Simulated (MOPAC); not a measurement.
# Si2PH5O (SMILES O1[SiH2]P[SiH2]1): PM7 (COSMO acetonitrile)

Aim: the vertical ionisation energy of Si2PH5O at PM7 (COSMO acetonitrile), from 2 runs. 

The calculation is run with MOPAC 23.2.5.

7 further runs of the same task are left out: 1 that didn't finish, 6 set aside as unsound or not needed.

## 1. The molecule

Si2PH5O has 9 atoms, charge 0, and is taken as a singlet. As SMILES, `O1[SiH2]P[SiH2]1`. Geometry: relaxed at GFN2-xTB.

Bond lengths: O1–Si2 1.654 Å, Si2–P3 2.269 Å, O1–Si4 1.654 Å, P3–Si4 2.269 Å, Si2–H5 1.454 Å, Si2–H6 1.453 Å, P3–H7 1.384 Å, Si4–H8 1.454 Å, Si4–H9 1.453 Å. Some angles: O1–Si2–P3 90.5°, Si2–O1–Si4 107.0°, Si2–P3–Si4 71.8°, O1–Si4–P3 90.6°, O1–Si2–H5 106.8°, O1–Si2–H6 107.4°, P3–Si2–H5 117.9°, P3–Si2–H6 113.4°, Si2–P3–H7 96.4°, Si4–P3–H7 96.5°.

## 2. Energy and one-electron properties at PM7 (COSMO acetonitrile)

Contents of job.mop:

```
PRTINT 1SCF DENSITY EPS=35.7 PM7 AUX(PRECISION=6) THREADS=1
job H5OPSi2

O     0.000000  0    0.000000  0    0.000000  0   0   0   0
Si    1.654291  1    0.000000  0    0.000000  0   1   0   0
P     2.269077  1   90.538860  1    0.000000  0   2   1   0
Si    1.653768  1  107.022260  1   -3.079000  1   1   2   3
H     1.454110  1  106.794340  1  116.323230  1   2   1   4
H     1.453328  1  116.640250  1 -120.061130  1   2   5   1
H     1.384296  1   96.455060  1  -96.889370  1   3   4   1
H     1.453955  1  106.912450  1 -116.187710  1   4   1   2
H     1.453326  1  116.653030  1  120.194680  1   4   8   1
```

Run with:

```
$ mopac job.mop
```

job.out:

```text
MOPAC v23.2.5
PM7 CALCULATION RESULTS
[...]
           Empirical Formula: H5 O Si2 P  =     9 atoms
      MOLECULAR POINT GROUP   :   Cs
[...]
     SCF FIELD WAS ACHIEVED
[...]
          FINAL HEAT OF FORMATION =        -68.15050 KCAL/MOL =    -285.14171 KJ/MOL
          VAN DER WAALS AREA      =        133.60 SQUARE ANGSTROMS
          DIELECTRIC ENERGY       =         -0.49721 EV
          COSMO AREA              =        133.60 SQUARE ANGSTROMS
          COSMO VOLUME            =        131.32 CUBIC ANGSTROMS
          IONIZATION POTENTIAL    =         11.105711 EV
          HOMO LUMO ENERGIES (EV) =        -11.106 -1.957
          NO. OF FILLED LEVELS    =         12
          MOLECULAR WEIGHT        =        108.1837         POINT GROUP:  Cs
[...]
                             CARTESIAN COORDINATES
   1    O        0.000000000     0.000000000     0.000000000
   2   Si        1.654291000     0.000000000     0.000000000
   3    P        1.675631085     2.268976649     0.000000000
   4   Si       -0.484129364     1.579035481     0.084937072
   5    H        2.074437510    -0.683429098     1.212780883
   6    H        2.088970394    -0.580911772    -1.259268682
   7    H        1.844079945     2.421560251     1.365510396
   8    H       -1.194955482     1.736387928     1.343488453
   9    H       -1.231465276     1.871045230    -1.126828501
[...]
              NET ATOMIC CHARGES AND DIPOLE CONTRIBUTIONS
  ATOM NO.   TYPE          CHARGE      No. of ELECS.   s-Pop       p-Pop       d-Pop
    1          O          -0.649245        6.6492     1.72521     4.92404
    2         Si           0.243161        3.7568     0.86109     2.64253     0.25322
    3          P          -0.660160        5.6602     1.74482     3.87155     0.04379
    4         Si           0.242559        3.7574     0.86101     2.64312     0.25331
    5          H           0.144118        0.8559     0.85588
    6          H           0.142152        0.8578     0.85785
    7          H           0.250658        0.7493     0.74934
    8          H           0.144038        0.8560     0.85596
    9          H           0.142720        0.8573     0.85728
 DIPOLE           X         Y         Z       TOTAL
 POINT-CHG.    -0.534    -0.825     1.880     2.121
 HYBRID         0.087     0.100     0.219     0.256
 SUM           -0.447    -0.725     2.099     2.265
[...]
 * JOB ENDED NORMALLY *
[...]
```

Run time: 0.04 s. Hardware: 1 thread of Arm Neoverse N1, shared host.

Atomic charges (e):

| atom | program's own |
| --- | --- |
| O1 | -0.649 |
| Si2 | +0.243 |
| P3 | -0.660 |
| Si4 | +0.243 |
| H5 | +0.144 |
| H6 | +0.142 |
| H7 | +0.251 |
| H8 | +0.144 |
| H9 | +0.143 |

## 3. The doublet cation, same level

Contents of h5opsi2.mop:

```
pm7 eps=35.7 uhf prtint 1scf charge=1 density aux(precision=6) t=10m threads=1
properties of H5OPSi2

O     0.000000  0    0.000000  0    0.000000  0   0   0   0
Si    1.654291  1    0.000000  0    0.000000  0   1   0   0
P     2.269077  1   90.538860  1    0.000000  0   2   1   0
Si    1.653768  1  107.022260  1   -3.079000  1   1   2   3
H     1.454110  1  106.794340  1  116.323230  1   2   1   4
H     1.453328  1  116.640250  1 -120.061130  1   2   5   1
H     1.384296  1   96.455060  1  -96.889370  1   3   4   1
H     1.453955  1  106.912450  1 -116.187710  1   4   1   2
H     1.453326  1  116.653030  1  120.194680  1   4   8   1
```

Run with:

```
$ mopac h5opsi2.mop
```

h5opsi2.out:

```text
MOPAC v23.2.5
PM7 CALCULATION RESULTS
[...]
           Empirical Formula: H5 O Si2 P  =     9 atoms
      MOLECULAR POINT GROUP   :   Cs
[...]
     SCF FIELD WAS ACHIEVED
[...]
          FINAL HEAT OF FORMATION =        126.36909 KCAL/MOL =     528.72827 KJ/MOL
          VAN DER WAALS AREA      =        133.60 SQUARE ANGSTROMS
          DIELECTRIC ENERGY       =         -2.38957 EV
          COSMO AREA              =        133.60 SQUARE ANGSTROMS
          COSMO VOLUME            =        131.32 CUBIC ANGSTROMS
          IONIZATION POTENTIAL    =         11.179358 EV
          ALPHA SOMO LUMO (EV)    =        -11.179 -1.876
          BETA  SOMO LUMO (EV)    =        -11.830 -5.760
          NO. OF ALPHA ELECTRONS  =         12
          NO. OF BETA  ELECTRONS  =         11
          MOLECULAR WEIGHT        =        108.1837         POINT GROUP:  Cs
[...]
                             CARTESIAN COORDINATES
   1    O        0.000000000     0.000000000     0.000000000
   2   Si        1.654291000     0.000000000     0.000000000
   3    P        1.675631085     2.268976649     0.000000000
   4   Si       -0.484129364     1.579035481     0.084937072
   5    H        2.074437510    -0.683429098     1.212780883
   6    H        2.088970394    -0.580911772    -1.259268682
   7    H        1.844079945     2.421560251     1.365510396
   8    H       -1.194955482     1.736387928     1.343488453
   9    H       -1.231465276     1.871045230    -1.126828501
[...]
              NET ATOMIC CHARGES AND DIPOLE CONTRIBUTIONS
  ATOM NO.   TYPE          CHARGE      No. of ELECS.   s-Pop       p-Pop       d-Pop
    1          O          -0.474592        6.4746     1.73281     4.74178
    2         Si           0.279274        3.7207     0.88138     2.58750     0.25185
    3          P           0.106372        4.8936     1.73805     3.10735     0.04823
    4         Si           0.278844        3.7212     0.88140     2.58775     0.25200
    5          H           0.152590        0.8474     0.84741
    6          H           0.139879        0.8601     0.86012
    7          H           0.224230        0.7758     0.77577
    8          H           0.152996        0.8470     0.84700
    9          H           0.140407        0.8596     0.85959
 DIPOLE           X         Y         Z       TOTAL
 POINT-CHG.     1.704     2.226     1.680     3.269
 HYBRID         0.209     0.277     0.020     0.347
 SUM            1.913     2.503     1.700     3.580
[...]
                    (S**2)  =    0.758019
[...]
 * JOB ENDED NORMALLY *
[...]
```

Wall time 0.08 s (1 thread of Arm Neoverse N1, shared host).

Atomic charges (e):

| atom | program's own |
| --- | --- |
| O1 | -0.475 |
| Si2 | +0.279 |
| P3 | +0.106 |
| Si4 | +0.279 |
| H5 | +0.153 |
| H6 | +0.140 |
| H7 | +0.224 |
| H8 | +0.153 |
| H9 | +0.140 |

## 4. What came out

At PM7 (COSMO acetonitrile):

| quantity | value |
| --- | --- |
| singlet Si2PH5O: dipole moment | 2.26 D |
| singlet Si2PH5O: HOMO energy | -11.11 eV |
| singlet Si2PH5O: LUMO energy | -1.96 eV |
| singlet Si2PH5O: HOMO–LUMO gap | 9.15 eV |
| singlet Si2PH5O: heat of formation | -68.2 kcal/mol |
| doublet cation: HOMO energy (over α and β) | -11.18 eV |
| doublet cation: LUMO energy (over α and β) | -5.76 eV |
| doublet cation: heat of formation | 126.4 kcal/mol |
| doublet cation: ⟨S²⟩ | 0.758 |
| vertical ionisation energy (to the doublet cation) | 8.435 eV |

The vertical ionisation energy comes to 8.44 eV (814 kJ/mol). The continuum is in equilibrium with both charges, so this lies below a true vertical value in solution, where the slow polarisation stays frozen.
